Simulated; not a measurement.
# TaCoS3: a trial structure relaxed, part 2 of 2

Aim: relax a trial structure of TaCoS3 and see where it ends.

DFT PBE, scalar-relativistic, plane waves, PAW. Earlier steps stand in the parts before.

**4. Final relaxation**

The end of the coarse run is made exact in the group found at a tolerance of 0.06 Å and reduced to its primitive cell.

input.yaml

```yaml
crystal:
  lattice:
    - [5.1593040871, 0.0, 0.0]
    - [-2.5796520436, 4.4680884053, 0.0]
    - [0.0, 0.0, 4.8588823717]
  atoms:
    - { symbol: Ta, position: [0.0, 0.0, 0.5] }
    - { symbol: Co, position: [0.0, 0.0, 0.0], spin: 1.74 }
    - { symbol: S, position: [0.5, 0.0, 0.5] }
    - { symbol: S, position: [0.0, 0.5, 0.5] }
    - { symbol: S, position: [0.5, 0.5, 0.5] }
basis:
  ecutwfc: 420
kpoints:
  mp_grid: { grid: [12, 12, 8] }
hamiltonian:
  xc: pbe
scf:
  occupations: { method: gaussian, width: 0.1 }
output:
  forces: true
  stress: true
  eigenvalues: true
  populations: true
  write_density: true
  write_potential: true
  elf: true
  volumetric_format: npy
magnetization:
  spin_polarized: true
relax:
  adjacent_minimum: "off"
  f_tol: 0.01
  max_steps: 80
  cell: { stress_tol: 0.05 }
```

The run is started by

```sh
$ dft run input.yaml --threads 1 --pin off --max-ram 2560MiB --backend cpu --events-out ev --progress --plain --runs-dir out
```

The log of the run:

```text
Warning: RAYON_NUM_THREADS=1 ignored (pool sized by the plan → 1); use --threads N
Engine: dft, x86_64-unknown-linux-gnu
Pseudopotentials: kind: paw
Pseudopotential: Ta, paw, valence charge 13, recommended cutoff 420 eV (normal), Ta.paw
Pseudopotential: Co, paw, valence charge 17, recommended cutoff 420 eV (normal), Co.paw
Pseudopotential: S, paw, valence charge 6, recommended cutoff 420 eV (normal), S.paw
Functional definition: PBE
  parameter kappa = 0.804
  parameter beta = 0.06672455060314922
  exchange = pbe_x(kappa = kappa, mu = beta*pi^2/3)
  correlation = pbe_c(beta = beta)
Crystal: 5 atoms, lattice volume = 112.008 Å³
Basis set: ecut = 420 eV, 2183 PW (Γ), exchange–correlation on 72×72×72 points (8 copies of the dense FFT grid, shifted against one another)
Bands: 30, of which v1, the nominal top of the filled ones, is band 24 counted from 1 (23 counted from 0)
Symmetry: 24 space group operations
Space group: P6/mmm (ITA 191), of the structure as read, at distance tolerance 4.8e-5 Å
Magnetic group: BNS 191.233 (UNI 1463), of the structure as read, at distance tolerance 4.8e-5 Å
k-points: 95 of 1152
Non-local potential: Ta, projectors of the file, l = 0: 3, l = 1: 2, l = 2: 2, l = 3: 1
Non-local potential: Co, projectors of the file, l = 0: 3, l = 1: 2, l = 2: 3, l = 3: 1
Non-local potential: S, projectors of the file, l = 0: 2, l = 1: 2, l = 2: 2
PAW form: soft (Blöchl's): semilocal exchange-correlation on the pseudo side does not see the compensation charge
PAW one-centre angular grid: Ta, 590 points (default); XC on 64 Gauss nodes
PAW one-centre angular grid: Co, 590 points (default); XC on 64 Gauss nodes
PAW one-centre angular grid: S, 110 points (default); XC on 64 Gauss nodes
Initial density: superposition of atomic densities (chi_scale 0.1, normalization cell, long waves kept (reshape's long-wave potential 0.00 eV rms))
Starting moments: Σ|m| = 1.74 μB on 1 of 5 sites
Initial wavefunctions: pseudopotential atomic-orbital guess
Functional: x = pbe(κ = 0.804, μ = 0.2195149727645171), c = pbe(β = 0.06672455060314922)
SCF iter   1: F=—  HF=-17761.742987 eV  |F-HF|=—  |Δ(HF+E_count)|=         —  Δρ=5.76e-2 (↑2.90e-2 ↓5.76e-2)  dr2=8.08e0  dr2_m=4.20e-1  M=1.926 μB ∫|m|=2.338 μB  β_m=0.30  ethr=3.10e-3  ⟨swp⟩=5.7  Hψ=23705  notcnv=0
Mixer restart at iter 1: flushing history
preconditioner: auto → Kerker (q_TF=auto, 2.369 Å⁻¹)  [metal: Δε(μ)=0.003 eV  Ē_g=6.184 eV  σ=0.100 eV  W_gap=0.02  n_scr=20 (ndim 8)  ℏωp=19.8 eV  f_vac=0.085  D(μ)=9.05/eV (n_scr^D=106)]
spin=Collinear: Kerker preconditioning applied to the charge; magnetization (m = ρ↑ − ρ↓) channel mixes plain (no charge-response kernel on spin).
SCF iter   2: F=—  HF=-17760.093026 eV  |F-HF|=—  |Δ(HF+E_count)|=    1.65e0  Δρ=2.05e-2 (↑2.05e-2 ↓1.77e-2)  dr2=1.41e0  dr2_m=1.37e-1  M=1.803 μB ∫|m|=2.246 μB  β_m=0.32  ethr=3.10e-3  ⟨swp⟩=2.9  Hψ=12905  notcnv=0  defer=73
SCF iter   3: F=—  HF=-17760.356288 eV  |F-HF|=—  |Δ(HF+E_count)|=   2.63e-1  Δρ=1.29e-2 (↑1.29e-2 ↓1.25e-2)  dr2=7.18e-1  dr2_m=4.08e-2  M=1.763 μB ∫|m|=2.225 μB  β_m=0.61  ethr=2.94e-3  ⟨swp⟩=2.0  Hψ=8516  notcnv=0  defer=106
SCF iter   4: F=—  HF=-17760.832585 eV  |F-HF|=—  |Δ(HF+E_count)|=   4.76e-1  Δρ=1.63e-2 (↑6.25e-3 ↓1.63e-2)  dr2=6.06e-1  dr2_m=2.98e-2  M=1.612 μB ∫|m|=2.104 μB  β_m=0.80  ethr=1.50e-3  ⟨swp⟩=2.1  Hψ=8257  notcnv=0  defer=130
SCF iter   5: F=—  HF=-17760.916153 eV  |F-HF|=—  |Δ(HF+E_count)|=   8.36e-2  Δρ=4.84e-3 (↑4.84e-3 ↓2.99e-3)  dr2=5.12e-2  dr2_m=4.72e-3  M=1.588 μB ∫|m|=2.046 μB  β_m=0.85  ethr=1.26e-3  ⟨swp⟩=2.5  Hψ=9614  notcnv=0  defer=124
SCF iter   6: F=—  HF=-17760.919330 eV  |F-HF|=—  |Δ(HF+E_count)|=         —  Δρ=3.42e-3 (↑3.42e-3 ↓2.61e-3)  dr2=3.41e-2  dr2_m=3.63e-4  M=1.584 μB ∫|m|=2.040 μB  β_m=0.85  ethr=1.07e-4  ⟨swp⟩=2.1  Hψ=9616  notcnv=0  defer=123
Mixer restart at iter 6: flushing history
SCF iter   7: F=—  HF=-17760.925247 eV  |F-HF|=—  |Δ(HF+E_count)|=   5.92e-3  Δρ=5.80e-3 (↑3.95e-3 ↓5.80e-3)  dr2=6.96e-2  dr2_m=1.12e-3  M=1.567 μB ∫|m|=2.003 μB  β_m=0.52  ethr=7.09e-5  ⟨swp⟩=2.0  Hψ=11120  notcnv=0  defer=119  recentre
SCF iter   8: F=—  HF=-17760.919133 eV  |F-HF|=—  |Δ(HF+E_count)|=   6.11e-3  Δρ=1.56e-3 (↑1.56e-3 ↓1.15e-3)  dr2=8.64e-3  dr2_m=1.22e-4  M=1.584 μB ∫|m|=2.031 μB  β_m=0.69  ethr=7.09e-5  ⟨swp⟩=2.0  Hψ=12474  notcnv=0  defer=121
SCF iter   9: F=—  HF=-17760.921023 eV  |F-HF|=—  |Δ(HF+E_count)|=   1.89e-3  Δρ=7.23e-4 (↑4.23e-4 ↓7.23e-4)  dr2=2.44e-3  dr2_m=3.76e-5  M=1.580 μB ∫|m|=2.020 μB  β_m=0.74  ethr=1.80e-5  ⟨swp⟩=2.0  Hψ=7625  notcnv=0  defer=122
SCF iter  10: F=—  HF=-17760.922110 eV  |F-HF|=—  |Δ(HF+E_count)|=   1.09e-3  Δρ=2.75e-4 (↑2.63e-4 ↓2.75e-4)  dr2=3.39e-4  dr2_m=3.46e-6  M=1.582 μB ∫|m|=2.018 μB  β_m=0.85  ethr=5.08e-6  ⟨swp⟩=2.0  Hψ=7569  notcnv=0  defer=122
SCF iter  11: F=—  HF=-17760.922361 eV  |F-HF|=—  |Δ(HF+E_count)|=   2.51e-4  Δρ=4.35e-4 (↑1.43e-4 ↓4.35e-4)  dr2=3.00e-4  dr2_m=2.38e-5  M=1.585 μB ∫|m|=2.022 μB  β_m=0.92  ethr=7.07e-7  ⟨swp⟩=2.2  Hψ=8563  notcnv=0  defer=122
SCF iter  12: F=—  HF=-17760.922415 eV  |F-HF|=—  |Δ(HF+E_count)|=   5.46e-5  Δρ=2.79e-4 (↑1.85e-4 ↓2.79e-4)  dr2=1.60e-4  dr2_m=3.53e-6  M=1.585 μB ∫|m|=2.023 μB  β_m=0.87  ethr=6.25e-7  ⟨swp⟩=1.3  Hψ=5881  notcnv=0  defer=122
SCF iter  13: F=—  HF=-17760.922409 eV  |F-HF|=—  |Δ(HF+E_count)|=   6.22e-6  Δρ=7.37e-5 (↑3.17e-5 ↓7.37e-5)  dr2=4.22e-6  dr2_m=2.65e-6  M=1.584 μB ∫|m|=2.021 μB  β_m=0.93  ethr=3.34e-7  ⟨swp⟩=2.0  Hψ=7296  notcnv=0  defer=122
SCF iter  14: F=—  HF=-17760.922405 eV  |F-HF|=—  |Δ(HF+E_count)|=   3.71e-6  Δρ=1.28e-5 (↑8.12e-6 ↓1.28e-5)  dr2=3.58e-7  dr2_m=2.26e-8  M=1.584 μB ∫|m|=2.021 μB  β_m=0.88  ethr=8.79e-9  ⟨swp⟩=2.0  Hψ=8202  notcnv=0  defer=122
SCF iter  15: F=—  HF=-17760.922405 eV  |F-HF|=—  |Δ(HF+E_count)|=   2.10e-7  Δρ=6.46e-6 (↑6.46e-6 ↓4.73e-6)  dr2=8.35e-8  dr2_m=6.74e-9  M=1.584 μB ∫|m|=2.021 μB  β_m=0.94  ethr=7.45e-10  ⟨swp⟩=2.0  Hψ=7817  notcnv=0  defer=122
SCF iter  16: F=-17760.922405 eV  HF=-17760.922405 eV  |F-HF|=9.05e-9  |Δ(HF+E_count)|=   3.31e-8  Δρ=2.08e-6 (↑2.08e-6 ↓1.99e-6)  dr2=1.08e-8  dr2_m=7.53e-10  M=1.584 μB ∫|m|=2.021 μB  ethr=1.74e-10  ⟨swp⟩=9.9  Hψ=37214  notcnv=0
SCF 1 converged in 16 iterations: F = -17760.922405 eV  dr2 = 1.08e-8
relax step   1: F+E_penalty+E_count = -17760.92240542 eV  Δ(F+E_penalty+E_count) = +0.000e0 eV  max|allowed force component| = 6.638e-29 eV/Å  Δτ_max = 0.0000 Å  P = +0.012 GPa  Ω = 112.008 Å³  (16 SCF iters, dr2 threshold 1.00e-7 eV, accepted)
[... 17 lines left out ...]
relax step   2: F+E_penalty+E_count = -17760.92291927 eV  Δ(F+E_penalty+E_count) = -5.139e-4 eV  max|allowed force component| = 1.578e-30 eV/Å  Δτ_max = 0.0000 Å  P = -0.027 GPa  Ω = 111.936 Å³  energy of the carried Pulay correction = +1.214e-5 eV  (9 SCF iters, dr2 threshold 3.30e-7 eV, accepted)
[... 14 lines left out ...]
relax step   3: F+E_penalty+E_count = -17760.92301134 eV  Δ(F+E_penalty+E_count) = -9.207e-5 eV  max|allowed force component| = 4.220e-30 eV/Å  Δτ_max = 0.0000 Å  P = +0.009 GPa  Ω = 111.810 Å³  energy of the carried Pulay correction = +3.486e-5 eV  (9 SCF iters, dr2 threshold 5.09e-8 eV, accepted)
[... 15 lines left out ...]
relax step   4: F+E_penalty+E_count = -17760.92297822 eV  Δ(F+E_penalty+E_count) = +3.312e-5 eV  max|allowed force component| = 9.572e-30 eV/Å  Δτ_max = 0.0000 Å  P = +0.008 GPa  Ω = 111.810 Å³  stress off target by 8.70e-3 GPa  SCF on the basis re-selected at this cell (its energy is not comparable with the rows above)  (9 SCF iters)
basis re-selected at this cell: Δ(F+E_penalty+E_count) = +3.312e-5 eV, ΔP = -0.000 GPa vs the last step (what re-selecting the basis moved, of the pressure what is left beyond the Pulay correction that the steps carried, after the strain that the cell walked since its last selection, with what the two solves' SCF thresholds leave and, on support functions, any second-order correction that the steps lacked; it is no measure of the basis error at this ecutwfc). This SCF's stress stands 8.70e-3 GPa from its target on what of the cell is left free (relax.cell.stress_tol is 5.00e-2 GPa) and its largest allowed force component is 9.57e-30 eV/Å (relax.f_tol is 1.00e-2 eV/Å): within both
SCF converged after 9 iterations
Magnetization: 1.5748 μB (24.7874 up, 23.2126 down)
Absolute magnetization: 2.0061 μB (∫|ρ↑−ρ↓|, with the PAW one-centre terms)
Spin contamination: 0.1326 ħ² per cell (⟨S²⟩ above its minimum at these occupations)
Per-site moments (μB) at R_I (Å): [(-0.1085315918343311, 0.9985957749274964), (1.5781284564409677, 0.9985957749274964), (-0.0003587652806308153, 1.0650514852594146), (-0.000358765280630873, 1.0650514852594148), (-0.0003587652806307762, 1.0650514852594146)]
Free energy (F): -17760.922978 eV
Harris-Foulkes:  -17760.922978 eV  (|F-HF|=4.00e-11)
Internal energy: -17760.874477 eV  (E = F + TS)
E sigma→0 (E₀):  -17760.898728 eV
Entropy (-TS):   -0.048501 eV (-9.700 meV/atom)
Fermi energy:    7.766882 eV
--- Per-component energies (eV) ---
  E_band       = -677.530283
  E_kinetic    = 1134.451141
  E_local      = -6343.196658  (includes V_loc(G=0)·N_el)
  E_nonlocal   = 568.310751
  E_hartree    = 2629.088489
  E_xc         = -663.055387
  E_vxc        = -663.838770  (∫ρ·V_xc dr)
  E_paw        = -11720.729960  (= ΣΔE_a)
  E_vpaw       = -631.434476  (= ΣTr[D̂ρ^β])
  E_aug_tail   = 0.000229  (compensation charges beyond the density's cutoff)
  E_ewald      = -3365.743083
  E_smearing   = -0.048501  (= −TS)
  E_closure    = -0.000000  (closes the sum)
  Σ components = -17760.922978   (vs F -17760.922978, Δ=0.00e0)
--- Forces (eV/Å), atoms counted from 1 ---
  atom   1  Ta     0.00000000     0.00000000     0.00000000
  atom   2  Co     0.00000000     0.00000000     0.00000000
  atom   3  S     -0.00000000    -0.00000000     0.00000000
  atom   4  S      0.00000000     0.00000000     0.00000000
  atom   5  S      0.00000000    -0.00000000     0.00000000
  max |Σ_I F_I| component: 9.99e-30 eV/Å
--- Stress (GPa, compression-positive) ---
        0.008699       0.000000       0.000000
        0.000000       0.008699       0.000000
        0.000000       0.000000       0.007757
  P = ⅓ Tr σ = 0.0084 GPa (0.084 kbar)
--- Band table (eV; the first three rows and the last of 190) ---
  k-point 0 ↑: bands = ["-87.6932", "-61.1425", "-51.1487", "-50.9632", "-50.9632", "-27.7738", "-27.7738", "-27.3812", "-8.4038", "-4.4293", "-4.4293", "-0.1153", "1.7906", "1.7906", "3.0918", "3.3761", "4.9494", "4.9494", "5.8962", "5.9589", "5.9589", "6.4047", "6.4047", "8.2326", "8.3929", "8.6239", "8.6239", "8.8426", "8.8426", "10.5719"]
[... 3 lines left out ...]
--- Relaxed structure (3 steps of the walk, 3 accepted, 1 SCFs on fresh bases) ---
  F+E_penalty+E_count = -17760.92297822 eV   max|allowed force component| = 9.572e-30 eV/Å   (the final SCF, on the basis selected at the relaxed cell)
  cell:  # Å, volume = 111.8098 Å³
    - [5.163885989136558, 2.8893249671753445e-11, 2.5327544926060496e-19]
    - [-2.581942994593301, 4.472056448824346, -1.2663772463152593e-19]
    - [2.3852744378270926e-19, 4.1414507466388324e-33, 4.841676484496952]
  atoms:
    - { symbol: Ta, position: [-1.8055593228630336e-35, 1.796004773059106e-36, 0.4999999999999999] }
    - { symbol: Co, position: [6.406943041353874e-35, -1.3470035800892239e-36, -5.795634610449096e-70] }
    - { symbol: S, position: [0.49999999999999994, 1.4875483020661527e-31, 0.4999999999999999] }
    - { symbol: S, position: [-2.309573103315404e-20, 0.4999999999999999, 0.4999999999999999] }
    - { symbol: S, position: [0.5, 0.49999999999999994, 0.4999999999999999] }
--- Löwdin populations: 5 sites ---
  site symbol       q [e]    m [muB]
     0     Ta     12.7362    -0.1520
     1     Co     16.5994     1.7564
     2      S      6.1042    -0.0040
     3      S      6.1042    -0.0040
     4      S      6.1042    -0.0040
  spilling = 0.007332 (of n_electrons = 48.000000)
```

Run time: 57 s. Hardware: 1 thread of AMD EPYC 9R45 (Zen 5), shared host; peak memory 0.84 GiB.

The steps of the relaxation:

| step | E - E(step 1) (eV/cell) | largest force component (eV/Å) | pressure (GPa) | volume (Å³) |
| --- | --- | --- | --- | --- |
| 1 | 0.0000 | 0.0000 | 0.01 | 112.01 |
| 2 | -0.0005 | 0.0000 | -0.03 | 111.94 |
| 3 | -0.0006 | 0.0000 | 0.01 | 111.81 |
| 4 | -0.0006 | 0.0000 | 0.01 | 111.81 |

Step 1 is the start. Step 4 repeats the geometry before it on a plane-wave basis chosen anew for that cell, so its energy need not be comparable with the rows above.

|  | before | after | change |
| --- | --- | --- | --- |
| a (Å) | 5.159 | 5.164 | +0.1 % |
| b (Å) | 5.159 | 5.164 | +0.1 % |
| c (Å) | 4.859 | 4.842 | -0.4 % |
| volume (Å³/atom) | 22.40 | 22.36 | -0.2 % |
| shortest distance (Å) | 2.429 | 2.421 | -0.4 % |
| space group (0.01 Å) | P6/mmm | P6/mmm | same |

Forces and stress were held to the start's 24 operations: a distortion of lower symmetry was not tested.

Per atom:

```csv
atom,moment in the atom's sphere (μB),Löwdin electrons
Ta1,-0.11,12.74
Co2,1.58,16.60
S3,0.00,6.10
S4,0.00,6.10
S5,0.00,6.10
```

The Löwdin counts miss 0.35 of the 48 electrons, which the atomic orbitals do not span, so they are no charges.

Density in a lattice plane of the grid's cell (edges 5.16 and 4.84 Å, at 0.000 of the third edge), which holds Ta and Co and S.

Ten even steps from ' ' (0.00 e/Å³) to '@' (57.31 e/Å³):
```
++--..                                      ..--
..                                              
                                                
                                                
                                                
                                                
                                                
                                                
                                                
                                                
                                                
                                                
                                                
                                                
                                                
..                                              
++--..                                      ..--
@@**::                                      ::**
```
Columns run along the first of these edges and rows up along the second, over one cell in 24 and 18 even steps from the bottom left corner. Atoms in the plane (fractional): Ta at (1.00, 0.50), Co at (0.00, 1.00), S at (0.50, 0.50).

ELF in the same plane.

Ten even steps from ' ' (0.01) to '@' (0.98):
```
@@%%**--........                  ........--**%%
====--::........        ..        ........::--==
....::::::::........::--==--::........::::::::..
::::------::::..::==**######**==::..::::------::
====----::::::--++##%%%%%%%%%%##++--::::::----==
****==::....::==##%%@@@@@@@@@@%%##==::....::==**
**##**++::..--**%%%%%%%%%%%%%%%%%%**--..::++**##
::==****==..--**%%%%##--::--##%%%%**--..==****==
  ::**##==::--**%%%%++      ++%%%%**--::==##**::
::==****==..--**%%%%##--::--##%%%%**--..==****==
**##**++::..--**%%%%%%%%%%%%%%%%%%**--..::++**##
****==::....::==##%%@@@@@@@@@@%%##==::....::==**
====----::::::--++##%%%%%%%%%%##++--::::::----==
::::------::::..::==**######**==::..::::------::
....::::::::........::--==--::........::::::::..
====--::........        ..        ........::--==
@@%%**--........                  ........--**%%
@@@@##--......                      ......--##@@
```
Columns run along the first of these edges and rows up along the second, over one cell in 24 and 18 even steps from the bottom left corner. Atoms in the plane (fractional): Ta at (1.00, 0.50), Co at (0.00, 1.00), S at (0.50, 0.50).

Both are smooth fields of the valence electrons: close to the nuclei they are not physical.

Spin density (up less down) in a lattice plane of the grid's cell (edges 5.16 and 4.84 Å, at 0.000 of the third edge), which holds Ta and Co and S.

Ten even steps from ' ' (-0.04 e/Å³) to '@' (6.39 e/Å³):
```
==::..                                      ..::
..                                              
                                                
                                                
                                                
                                                
                                                
                                                
                                                
                                                
                                                
                                                
                                                
                                                
                                                
..                                              
==::..                                      ..::
@@**::                                      ::**
```
Columns run along the first of these edges and rows up along the second, over one cell in 24 and 18 even steps from the bottom left corner. Atoms in the plane (fractional): Ta at (1.00, 0.50), Co at (0.00, 1.00), S at (0.50, 0.50).

Outside the cores ELF peaks at 0.92 beside S, off the lines to its neighbours, 0.9 Å from S.

**5. A run with other settings**

input.yaml

```yaml
crystal:
  lattice:
    - [5.1638859891, 0.0, 0.0]
    - [-2.5819429946, 4.4720564488, 0.0]
    - [0.0, 0.0, 4.8416764845]
  atoms:
    - { symbol: Ta, position: [0.0, 0.0, 0.5] }
    - { symbol: Co, position: [0.0, 0.0, 0.0], spin: 1.74 }
    - { symbol: S, position: [0.5, 0.0, 0.5] }
    - { symbol: S, position: [0.0, 0.5, 0.5] }
    - { symbol: S, position: [0.5, 0.5, 0.5] }
basis:
  ecutwfc: 420
kpoints:
  mp_grid: { grid: [12, 12, 8] }
hamiltonian:
  xc: pbe
scf:
  occupations: { method: tetrahedron_uncorrected }
  algorithm: direct_min
output:
  forces: true
  eigenvalues: true
  stress: true
magnetization:
  spin_polarized: true
```

The run is started by

```sh
$ dft run input.yaml --threads 1 --pin off --max-ram 2560MiB --backend cpu --events-out ev --progress --plain --runs-dir out
```

The log of the run:

```text
Error: inconsistent input (scf.algorithm, scf.occupations.method): direct minimisation with tetrahedron occupations — the free energy that is minimised is that of smeared or fixed occupations, and a tetrahedron fill has neither; use a smearing scheme or fixed occupations, or the default algorithm without scf.convergence.dm_fallback
```

It took 0.02 s on 1 thread of AMD EPYC 9R45 (Zen 5), shared host; peak memory 0.046 GiB.

**6. Diagnosis**

The run ended at the input check. The line that matters: «inconsistent input (scf.algorithm, scf.occupations.method): direct minimisation with tetrahedron occupations — the free energy that is minimised is that of smeared or fixed occupations, and a tetrahedron fill has neither ...»

Look at the input: scf.occupations.method is tetrahedron_uncorrected; scf.algorithm is direct_min. The combination asked for isn't defined or isn't served.


**7. Results**

What follows sums up all 2 parts. Changes of volume or cell count from the first structure of part 1.

| quantity | value |
| --- | --- |
| symmetry at the end (tolerance 0.05 Å) | space group P6/mmm (No. 191) |
| conventional cell | a = 5.164 Å, b = 5.164 Å, c = 4.842 Å, α = 90.00°, β = 90.00°, γ = 120.00° |
| volume | 22.36 Å³/atom |
| energy over the elements | +0.74 eV/atom |
| gap on the mesh | none (metal) |
| total moment | 1.57 μB/cell |

What this shows: The symmetry goes from space group P-62m (No. 189) to space group P6/mmm (No. 191), and the volume per atom grows by 17.0 % from the first guess. With a positive formation energy it can't be a ground state. No finished test with a distortion of lower symmetry is shown, so the end may be a saddle point. Spin-orbit coupling is left out for Ta. With one magnetic atom in the cell only ferromagnetic order fits, and no U was applied, so an antiferromagnetic state was not tested. Without a U such compounds often come out metallic though many are antiferromagnetic insulators. Other magnetic orders were not searched.
